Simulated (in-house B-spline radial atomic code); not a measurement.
**Fm³⁺: ionisation energy by several methods**

Aim: the ionisation energy of Fm³⁺ by several methods, each as the difference of two self-consistent energies (Fm³⁺ and the next ion, [Rn] 5f10).

Program: in-house B-spline radial atomic code version 1. Level of theory: non-relativistic, several functionals, spin-polarised; spherical all-electron atom at the radial basis limit. These are calculated values, not measurements, unless marked.

### 1 What is computed

- element: fermium (Z = 100)
- charge: +3
- electrons: 97
- configuration: [Rn] 5f11
- nucleus: point

The outer shells:

[Rn] 5f11
```
[Rn] core
5f [↑↓][↑↓][↑↓][↑↓][↑ ][↑ ][↑ ]
```

Where spins are not typed, each open shell is filled with up spins first.

### 2 AM05, a GGA

Input settings:

```ini
Z = 100
electrons = 97.0
configuration = [Rn] 5f11
hamiltonian = nr
method = am05
spin_polarised = True
```

Main fields of the result record, rounded:

```text
{
  "status": "converged",
  "scf [iteration, energy, orbital gradient]": [
    [1, -31233.0590784, 1.16],
    [2, -31243.3814379, 1.12],
    [3, -31274.0449603, 0.236],
    [4, -31274.8800494, 0.0678],
    [5, -31274.9812357, 0.031],
    [6, -31274.996183, 0.00299],
    [7, -31274.996321, 0.000789],
    [8, -31274.9963369, 0.000192],
    [9, -31274.9963384, 5.92e-06],
    [10, -31274.9963384, 3.09e-07]
  ],
  "energy [hartree]": {"total": -31274.9963384, "kinetic": 31267.5255618, "nuclear": -74133.4103534, "coulomb": 12078.867177, "xc": -487.978723792},
  "orbitals [hartree, bohr; first row names the columns]": [
    ["name", "occ", "eps", "<r>", "<r^2>", "<1/r>", "r_max", "density_at_nucleus", "spin_orbit_zeta"],
    ["1s up", 1.0, -4388.5802, 0.015118, 0.00030525, 99.402, 0.010042, 314520.0, "-"],
    ["1s down", 1.0, -4388.5801, 0.015118, 0.00030525, 99.402, 0.010042, 314520.0, "-"],
    ["2s up", 1.0, -774.97593, 0.06307, 0.004657, 23.658, 0.054205, 35584.0, "-"],
    ["2s down", 1.0, -774.97326, 0.06307, 0.0046569, 23.658, 0.054205, 35584.0, "-"],
    ["2p up", 3.0, -752.0797, 0.053124, 0.0034107, 23.712, 0.041894, "-", 95.063],
    ["2p down", 3.0, -752.0781, 0.053123, 0.0034107, 23.712, 0.041894, "-", 95.063],
    ["3s up", 1.0, -201.31589, 0.15602, 0.027704, 9.385, 0.14575, 8361.4, "-"],
    ["3s down", 1.0, -201.29391, 0.15602, 0.027704, 9.3852, 0.14575, 8361.8, "-"],
    ["3p up", 3.0, -189.8798, 0.14762, 0.02516, 9.3573, 0.13628, "-", 21.853],
    ["3p down", 3.0, -189.85931, 0.14762, 0.025159, 9.3576, 0.13628, "-", 21.854],
    ["3d up", 5.0, -168.47279, 0.12744, 0.018876, 9.3202, 0.10577, "-", 3.705],
    ["3d down", 5.0, -168.45698, 0.12744, 0.018875, 9.3205, 0.10577, "-", 3.7054],
    ["4s up", 1.0, -53.589039, 0.32813, 0.12097, 4.3212, 0.31447, 2321.5, "-"],
    ["4s down", 1.0, -53.577081, 0.32809, 0.12093, 4.3216, 0.31448, 2321.8, "-"],
    ["4p up", 3.0, -48.150091, 0.3261, 0.12031, 4.2515, 0.31035, "-", 5.8704],
    ["4p down", 3.0, -48.137677, 0.32605, 0.12027, 4.2519, 0.31036, "-", 5.8712],
    ["4d up", 5.0, -37.954479, 0.31925, 0.11682, 4.1152, 0.29662, "-", 0.91866],
    ["4d down", 5.0, -37.940732, 0.3192, 0.11678, 4.1156, 0.29663, "-", 0.91875],
    ["5s up", 1.0, -12.490711, 0.66163, 0.48868, 2.0626, 0.63184, 632.81, "-"],
    ["5s down", 1.0, -12.422857, 0.66117, 0.48804, 2.0645, 0.63147, 634.19, "-"],
    ["5p up", 3.0, -10.268196, 0.68452, 0.52536, 1.9749, 0.64672, "-", 1.5081],
    ["5p down", 3.0, -10.198719, 0.68404, 0.52469, 1.9767, 0.64628, "-", 1.5116],
    ["4f up", 7.0, -23.688369, 0.30043, 0.10447, 3.9094, 0.24713, "-", 0.20322],
    ["4f down", 7.0, -23.669515, 0.30038, 0.10442, 3.9097, 0.24717, "-", 0.20324],
    ["5d up", 5.0, -6.3146393, 0.74523, 0.62974, 1.7788, 0.68229, "-", 0.2007],
    ["5d down", 5.0, -6.2424573, 0.74488, 0.62936, 1.7803, 0.68169, "-", 0.20116],
    ["6s up", 1.0, -2.4565123, 1.477, 2.4311, 0.8727, 1.3471, 117.2, "-"],
    ["6s down", 1.0, -2.4162055, 1.4872, 2.465, 0.86531, 1.3533, 114.54, "-"],
    ["6p up", 3.0, -1.824984, 1.6408, 3.0147, 0.77904, 1.4662, "-", 0.23515],
    ["6p down", 3.0, -1.7935578, 1.6551, 3.0675, 0.7708, 1.4756, "-", 0.22822],
    ["5f up", 7.0, -1.6242584, 0.98498, 1.1555, 1.3311, 0.78847, "-", 0.02551],
    ["5f down", 4.0, -1.5558658, 0.99244, 1.1773, 1.3248, 0.78804, "-", 0.025307]
  ],
  "sum_r [bohr^k]": {"-1": 741.3341, "1": 49.55332, "2": 50.38221},
  "density_at_nucleus [bohr^-3]": 723068.0,
  "spin_density_at_nucleus [bohr^-3]": 0.20985,
  "mass_velocity [hartree]": -8653.239,
  "darwin [hartree]": 6048.249,
  "radius_at_0.001 [bohr]": 3.365,
  "radius_enclosing [bohr]": {"0.5": 0.3203, "0.9": 1.196, "0.99": 2.258},
  "slater [hartree]": {
    "F0(6p up,6p up)": 0.5485,
    "F2(6p up,6p up)": 0.30184,
    "F0(6p up,6p down)": 0.54617,
    "F2(6p up,6p down)": 0.30061,
    "F0(6p up,5f up)": 0.64459,
    "F2(6p up,5f up)": 0.25452,
    "G2(6p up,5f up)": 0.13139,
    "G4(6p up,5f up)": 0.10208,
    "F0(6p up,5f down)": 0.64348,
    "F2(6p up,5f down)": 0.25494,
    "F0(6p down,6p down)": 0.54387,
    "F2(6p down,6p down)": 0.29944,
    "F0(6p down,5f up)": 0.64018,
    "F2(6p down,5f up)": 0.2513,
    "F0(6p down,5f down)": 0.6391,
    "F2(6p down,5f down)": 0.25174,
    "G2(6p down,5f down)": 0.13137,
    "G4(6p down,5f down)": 0.1016,
    "F0(5f up,5f up)": 0.92134,
    "F2(5f up,5f up)": 0.46219,
    "F4(5f up,5f up)": 0.30383,
    "F6(5f up,5f up)": 0.22392,
    "F0(5f up,5f down)": 0.91828,
    "F2(5f up,5f down)": 0.4599,
    "F4(5f up,5f down)": 0.3021,
    "F6(5f up,5f down)": 0.22256,
    "F0(5f down,5f down)": 0.91524,
    "F2(5f down,5f down)": 0.45765,
    "F4(5f down,5f down)": 0.30039,
    "F6(5f down,5f down)": 0.22123
  },
  "ionisation_energy [hartree]": 1.87051026
}
```

Run time: 0.27 s. Hardware: 1 thread, shared host.

The run also solves the next ion with the same method; the record keeps the difference, ionisation_energy. radius_at_0.001 is where the density falls to 0.001 electrons per bohr³.

Radial density 4πr²n(r) and radial functions P(r) = rR(r):

| r (bohr) | 4πr²n | 6p down | 5f down |
| --- | --- | --- | --- |
| 0.00143 | 13.96 | 0.0019 | 0.0000 |
| 0.00221 | 28.53 | 0.0044 | 0.0000 |
| 0.00343 | 53.91 | 0.0100 | 0.0000 |
| 0.00531 | 89.07 | 0.0219 | 0.0000 |
| 0.00822 | 121.4 | 0.0450 | 0.0001 |
| 0.0127 | 129.5 | 0.0848 | 0.0005 |
| 0.0197 | 121.6 | 0.1382 | 0.0024 |
| 0.0305 | 152.5 | 0.1705 | 0.0106 |
| 0.0472 | 189.0 | 0.1024 | 0.0418 |
| 0.0732 | 164.2 | -0.1074 | 0.1374 |
| 0.113 | 187.1 | -0.2323 | 0.3413 |
| 0.175 | 136.7 | 0.0678 | 0.5685 |
| 0.272 | 143.5 | 0.3179 | 0.4365 |
| 0.420 | 64.35 | -0.2198 | -0.2920 |
| 0.651 | 52.42 | -0.3905 | -1.0133 |
| 1.01 | 24.54 | 0.5048 | -0.9818 |
| 1.56 | 10.17 | 0.9170 | -0.5201 |
| 2.42 | 1.803 | 0.4708 | -0.1575 |
| 3.74 | 0.04750 | 0.0832 | -0.0227 |
| 5.79 | 7.705e-05 | 0.0035 | -0.0010 |

On the record's full grid the radial density has clear maxima near r = 0.013, 0.047, 0.11, 0.27, 0.65 bohr.

X-ray form factor of the spherical density:

```csv
sinθ/λ (1/Å),f (electrons)
0,97.000
0.1,93.497
0.2,85.049
0.3,75.436
0.4,66.894
0.6,53.927
0.8,44.709
1,38.065
1.4,28.838
1.8,21.822
2.5,14.587
4,8.913
6,4.846
```

### 3 M06-L, a meta-GGA

Input settings:

```ini
Z = 100
electrons = 97.0
configuration = [Rn] 5f11
hamiltonian = nr
method = m06l
spin_polarised = True
```

Results of the run:

```text
{
  "status": "converged",
  "iterations": 9,
  "energy [hartree]": {"total": -31286.2410369, "kinetic": 31280.1766989, "nuclear": -74148.5189925, "coulomb": 12081.5388503, "xc": -499.437593701},
  "orbitals [hartree, bohr; first row names the columns]": [
    ["name", "occ", "eps", "<r>"],
    ["1s up", 1.0, -4394.4236, 0.015114],
    ["1s down", 1.0, -4394.4236, 0.015114],
    ["2s up", 1.0, -777.52393, 0.063035],
    ["2s down", 1.0, -777.52154, 0.063035],
    ["2p up", 3.0, -753.96994, 0.053131],
    ["2p down", 3.0, -753.96845, 0.053131],
    ["3s up", 1.0, -202.55076, 0.15581],
    ["3s down", 1.0, -202.51684, 0.15581],
    ["3p up", 3.0, -190.8566, 0.14755],
    ["3p down", 3.0, -190.82602, 0.14754],
    ["3d up", 5.0, -169.15518, 0.1275],
    ["3d down", 5.0, -169.13322, 0.12749],
    ["4s up", 1.0, -54.292924, 0.32681],
    ["4s down", 1.0, -54.281363, 0.32676],
    ["4p up", 3.0, -48.698318, 0.32516],
    ["4p down", 3.0, -48.685243, 0.32511],
    ["4d up", 5.0, -38.294012, 0.31883],
    ["4d down", 5.0, -38.276977, 0.31877],
    ["5s up", 1.0, -12.796854, 0.6622],
    ["5s down", 1.0, -12.703123, 0.66149],
    ["5p up", 3.0, -10.505525, 0.68518],
    ["5p down", 3.0, -10.408763, 0.68445],
    ["4f up", 7.0, -23.840331, 0.30033],
    ["4f down", 7.0, -23.813476, 0.30027],
    ["5d up", 5.0, -6.4471571, 0.74513],
    ["5d down", 5.0, -6.3455434, 0.74476],
    ["6s up", 1.0, -2.455032, 1.4844],
    ["6s down", 1.0, -2.4115871, 1.4964],
    ["6p up", 3.0, -1.8130607, 1.647],
    ["6p down", 3.0, -1.7798097, 1.6629],
    ["5f up", 7.0, -1.6385654, 0.97779],
    ["5f down", 4.0, -1.5440771, 0.9892]
  ],
  "sum_r [bohr^k]": {"-1": 741.4852, "1": 49.5375, "2": 50.36593},
  "ionisation_energy [hartree]": 1.85715395
}
```

Run time: 0.46 s. Hardware: 1 thread, shared host.

Meta-GGA runs start from a PBE run whose iterations are not counted.

### 4 SCAN, a meta-GGA

Input settings:

```ini
Z = 100
electrons = 97.0
configuration = [Rn] 5f11
hamiltonian = nr
method = scan,scan
spin_polarised = True
```

Results of the run:

```text
{
  "status": "converged",
  "iterations": 9,
  "energy [hartree]": {"total": -31287.5201228, "kinetic": 31281.7883002, "nuclear": -74147.7120737, "coulomb": 12079.0203934, "xc": -500.616742786},
  "orbitals [hartree, bohr; first row names the columns]": [
    ["name", "occ", "eps", "<r>"],
    ["1s up", 1.0, -4394.7587, 0.015113],
    ["1s down", 1.0, -4394.7588, 0.015113],
    ["2s up", 1.0, -776.91792, 0.063022],
    ["2s down", 1.0, -776.91438, 0.063022],
    ["2p up", 3.0, -753.68632, 0.053106],
    ["2p down", 3.0, -753.68427, 0.053106],
    ["3s up", 1.0, -202.34758, 0.15585],
    ["3s down", 1.0, -202.33327, 0.15584],
    ["3p up", 3.0, -190.68164, 0.14757],
    ["3p down", 3.0, -190.66672, 0.14757],
    ["3d up", 5.0, -168.92426, 0.12752],
    ["3d down", 5.0, -168.909, 0.12752],
    ["4s up", 1.0, -54.220817, 0.32716],
    ["4s down", 1.0, -54.213244, 0.32714],
    ["4p up", 3.0, -48.64119, 0.32547],
    ["4p down", 3.0, -48.632029, 0.32545],
    ["4d up", 5.0, -38.246271, 0.31909],
    ["4d down", 5.0, -38.233627, 0.31906],
    ["5s up", 1.0, -12.752128, 0.66133],
    ["5s down", 1.0, -12.661648, 0.66118],
    ["5p up", 3.0, -10.467051, 0.6843],
    ["5p down", 3.0, -10.375153, 0.68439],
    ["4f up", 7.0, -23.824487, 0.30047],
    ["4f down", 7.0, -23.803891, 0.30042],
    ["5d up", 5.0, -6.4183085, 0.74477],
    ["5d down", 5.0, -6.3259194, 0.74573],
    ["6s up", 1.0, -2.4669167, 1.4832],
    ["6s down", 1.0, -2.4587951, 1.4911],
    ["6p up", 3.0, -1.8306167, 1.6478],
    ["6p down", 3.0, -1.8174756, 1.6543],
    ["5f up", 7.0, -1.6373869, 0.98282],
    ["5f down", 4.0, -1.5524077, 0.99224]
  ],
  "sum_r [bohr^k]": {"-1": 741.4771, "1": 49.56177, "2": 50.41824},
  "ionisation_energy [hartree]": 1.86443708
}
```

Run time: 0.46 s. Hardware: 1 thread, shared host.

### 5 BP86, a GGA

Input settings:

```ini
Z = 100
electrons = 97.0
configuration = [Rn] 5f11
hamiltonian = nr
method = b88,p86
spin_polarised = True
```

Results of the run:

```text
{
  "status": "converged",
  "iterations": 10,
  "energy [hartree]": {"total": -31288.5270551, "kinetic": 31282.6239758, "nuclear": -74149.5945575, "coulomb": 12080.0413532, "xc": -501.597826614},
  "orbitals [hartree, bohr; first row names the columns]": [
    ["name", "occ", "eps", "<r>"],
    ["1s up", 1.0, -4391.2108, 0.015112],
    ["1s down", 1.0, -4391.2108, 0.015112],
    ["2s up", 1.0, -775.32962, 0.063049],
    ["2s down", 1.0, -775.32772, 0.063048],
    ["2p up", 3.0, -752.34057, 0.05311],
    ["2p down", 3.0, -752.33949, 0.05311],
    ["3s up", 1.0, -201.40521, 0.15596],
    ["3s down", 1.0, -201.38224, 0.15595],
    ["3p up", 3.0, -189.93973, 0.14758],
    ["3p down", 3.0, -189.91856, 0.14757],
    ["3d up", 5.0, -168.49873, 0.12742],
    ["3d down", 5.0, -168.48303, 0.12742],
    ["4s up", 1.0, -53.639736, 0.32784],
    ["4s down", 1.0, -53.631202, 0.32782],
    ["4p up", 3.0, -48.185287, 0.32586],
    ["4p down", 3.0, -48.176176, 0.32583],
    ["4d up", 5.0, -37.968164, 0.3191],
    ["4d down", 5.0, -37.957256, 0.31906],
    ["5s up", 1.0, -12.511164, 0.66158],
    ["5s down", 1.0, -12.442163, 0.66107],
    ["5p up", 3.0, -10.283688, 0.6845],
    ["5p down", 3.0, -10.212848, 0.68397],
    ["4f up", 7.0, -23.686818, 0.30036],
    ["4f down", 7.0, -23.66947, 0.30032],
    ["5d up", 5.0, -6.3229885, 0.74518],
    ["5d down", 5.0, -6.2492808, 0.74484],
    ["6s up", 1.0, -2.4563376, 1.4785],
    ["6s down", 1.0, -2.4173164, 1.4883],
    ["6p up", 3.0, -1.8256823, 1.6431],
    ["6p down", 3.0, -1.795148, 1.6566],
    ["5f up", 7.0, -1.626636, 0.98464],
    ["5f down", 4.0, -1.5574214, 0.99243]
  ],
  "sum_r [bohr^k]": {"-1": 741.4959, "1": 49.55909, "2": 50.41375},
  "ionisation_energy [hartree]": 1.87172852
}
```

It took 0.24 s on 1 thread, shared host.

### 6 r2SCAN, a meta-GGA

Input settings:

```ini
Z = 100
electrons = 97.0
configuration = [Rn] 5f11
hamiltonian = nr
method = r2scan
spin_polarised = True
```

Results of the run:

```text
{
  "status": "converged",
  "iterations": 9,
  "energy [hartree]": {"total": -31286.3747223, "kinetic": 31280.6277768, "nuclear": -74146.7339795, "coulomb": 12079.2034603, "xc": -499.47197994},
  "orbitals [hartree, bohr; first row names the columns]": [
    ["name", "occ", "eps", "<r>"],
    ["1s up", 1.0, -4394.8415, 0.015114],
    ["1s down", 1.0, -4394.8415, 0.015114],
    ["2s up", 1.0, -777.27952, 0.06305],
    ["2s down", 1.0, -777.27848, 0.06305],
    ["2p up", 3.0, -753.93567, 0.053126],
    ["2p down", 3.0, -753.93496, 0.053125],
    ["3s up", 1.0, -202.36883, 0.1559],
    ["3s down", 1.0, -202.33358, 0.1559],
    ["3p up", 3.0, -190.76333, 0.14758],
    ["3p down", 3.0, -190.73163, 0.14757],
    ["3d up", 5.0, -169.10141, 0.12748],
    ["3d down", 5.0, -169.07927, 0.12748],
    ["4s up", 1.0, -54.171182, 0.32722],
    ["4s down", 1.0, -54.166543, 0.32721],
    ["4p up", 3.0, -48.625535, 0.32541],
    ["4p down", 3.0, -48.619147, 0.32539],
    ["4d up", 5.0, -38.261265, 0.31893],
    ["4d down", 5.0, -38.250178, 0.31891],
    ["5s up", 1.0, -12.747069, 0.66264],
    ["5s down", 1.0, -12.651861, 0.66176],
    ["5p up", 3.0, -10.474243, 0.68561],
    ["5p down", 3.0, -10.375505, 0.6847],
    ["4f up", 7.0, -23.824608, 0.30042],
    ["4f down", 7.0, -23.801294, 0.30041],
    ["5d up", 5.0, -6.4352149, 0.7462],
    ["5d down", 5.0, -6.3310153, 0.74553],
    ["6s up", 1.0, -2.5023141, 1.4799],
    ["6s down", 1.0, -2.4537324, 1.4959],
    ["6p up", 3.0, -1.8514094, 1.6385],
    ["6p down", 3.0, -1.815649, 1.6575],
    ["5f up", 7.0, -1.6442244, 0.98155],
    ["5f down", 4.0, -1.5462966, 0.99218]
  ],
  "sum_r [bohr^k]": {"-1": 741.4673, "1": 49.54638, "2": 50.34851},
  "ionisation_energy [hartree]": 1.85830041
}
```

It took 0.43 s on 1 thread, shared host.

### 7 Hartree-Fock

Input settings:

```ini
Z = 100
electrons = 97.0
configuration = [Rn] 5f11
hamiltonian = nr
method = hf
spin_polarised = True
```

Results of the run:

```text
{
  "status": "converged",
  "iterations": 12,
  "energy [hartree]": {"total": -31281.094942, "kinetic": 31281.0949323, "nuclear": -74149.2172746, "coulomb": 12080.4017018, "exact_exchange": -493.374301406},
  "orbitals [hartree, bohr; first row names the columns]": [
    ["name", "occ", "eps", "<r>"],
    ["1s up", 1.0, -4418.3042, 0.015112],
    ["1s down", 1.0, -4418.3043, 0.015112],
    ["2s up", 1.0, -787.21249, 0.063028],
    ["2s down", 1.0, -787.20877, 0.063027],
    ["2p up", 3.0, -763.03327, 0.053142],
    ["2p down", 3.0, -763.0311, 0.053142],
    ["3s up", 1.0, -207.46698, 0.15579],
    ["3s down", 1.0, -207.4228, 0.15578],
    ["3p up", 3.0, -195.4332, 0.14757],
    ["3p down", 3.0, -195.38682, 0.14757],
    ["3d up", 5.0, -173.22522, 0.12756],
    ["3d down", 5.0, -173.1774, 0.12754],
    ["4s up", 1.0, -56.880923, 0.32651],
    ["4s down", 1.0, -56.864806, 0.32644],
    ["4p up", 3.0, -51.09578, 0.32478],
    ["4p down", 3.0, -51.078106, 0.32468],
    ["4d up", 5.0, -40.347645, 0.31823],
    ["4d down", 5.0, -40.325501, 0.3181],
    ["5s up", 1.0, -14.019151, 0.66271],
    ["5s down", 1.0, -13.855328, 0.66143],
    ["5p up", 3.0, -11.58848, 0.68648],
    ["5p down", 3.0, -11.401542, 0.685],
    ["4f up", 7.0, -25.336263, 0.2996],
    ["4f down", 7.0, -25.281447, 0.29991],
    ["5d up", 5.0, -7.2539449, 0.74917],
    ["5d down", 5.0, -7.0009261, 0.74762],
    ["6s up", 1.0, -2.8494227, 1.4952],
    ["6s down", 1.0, -2.7834511, 1.5115],
    ["6p up", 3.0, -2.0575652, 1.6524],
    ["6p down", 3.0, -2.0050635, 1.6753],
    ["5f up", 7.0, -2.008289, 0.96981],
    ["5f down", 4.0, -1.8817342, 0.98144]
  ],
  "sum_r [bohr^k]": {"-1": 741.4922, "1": 49.55405, "2": 50.46046},
  "ionisation_energy [hartree]": 1.75280345
}
```

It took 0.45 s on 1 thread, shared host.

### 8 All methods side by side

| method | rung | total energy (hartree) | ΔSCF (eV) | −ε highest (eV) | ΔSCF less tabulated (eV) |
| --- | --- | --- | --- | --- | --- |
| AM05 | GGA | -31274.9963 | 50.899 | 42.337 (5f down) | +11.599 |
| BP86 | GGA | -31288.5271 | 50.932 | 42.380 (5f down) | +11.632 |
| M06-L | meta-GGA | -31286.2410 | 50.536 | 42.016 (5f down) | +11.236 |
| SCAN | meta-GGA | -31287.5201 | 50.734 | 42.243 (5f down) | +11.434 |
| r2SCAN | meta-GGA | -31286.3747 | 50.567 | 42.077 (5f down) | +11.267 |
| Hartree-Fock | Hartree-Fock | -31281.0949 | 47.696 | 51.205 (5f down) | +8.396 |

**Reading.** Tables give 39.3 ± 0.4 eV (semi-empirical; NIST Atomic Spectra Database) for the ionisation energy. Hartree-Fock misses by +8.396 eV, the least, and BP86 by +11.632 eV (30 %), the most. Mean absolute error by rung (exchange-only levels left out): GGA 11.62 eV, meta-GGA 11.31 eV, Hartree-Fock 8.40 eV. All methods miss on the same side by much the same amount, which points to something that they share. These runs lack relativity altogether, which can outweigh the gaps between the methods, so the nearest may be so by luck. These runs leave out relativity, which matters at this nuclear charge. Open shells are averaged (over orientations, and over spins where the run is restricted), while tables refer to the lowest levels. For the semilocal functionals minus the highest level recovers only 83 % of their own ΔSCF value, a mark of self-interaction.

Cost against accuracy (CPU time on one thread of a shared host; * marks runs that also wrote radial tables):

| method | CPU time | miss (eV) |
| --- | --- | --- |
| BP86 | 0.24 s | +11.632 |
| AM05* | 0.27 s | +11.599 |
| r2SCAN | 0.43 s | +11.267 |
| Hartree-Fock | 0.45 s | +8.396 |
| M06-L* | 0.46 s | +11.236 |
| SCAN* | 0.46 s | +11.434 |
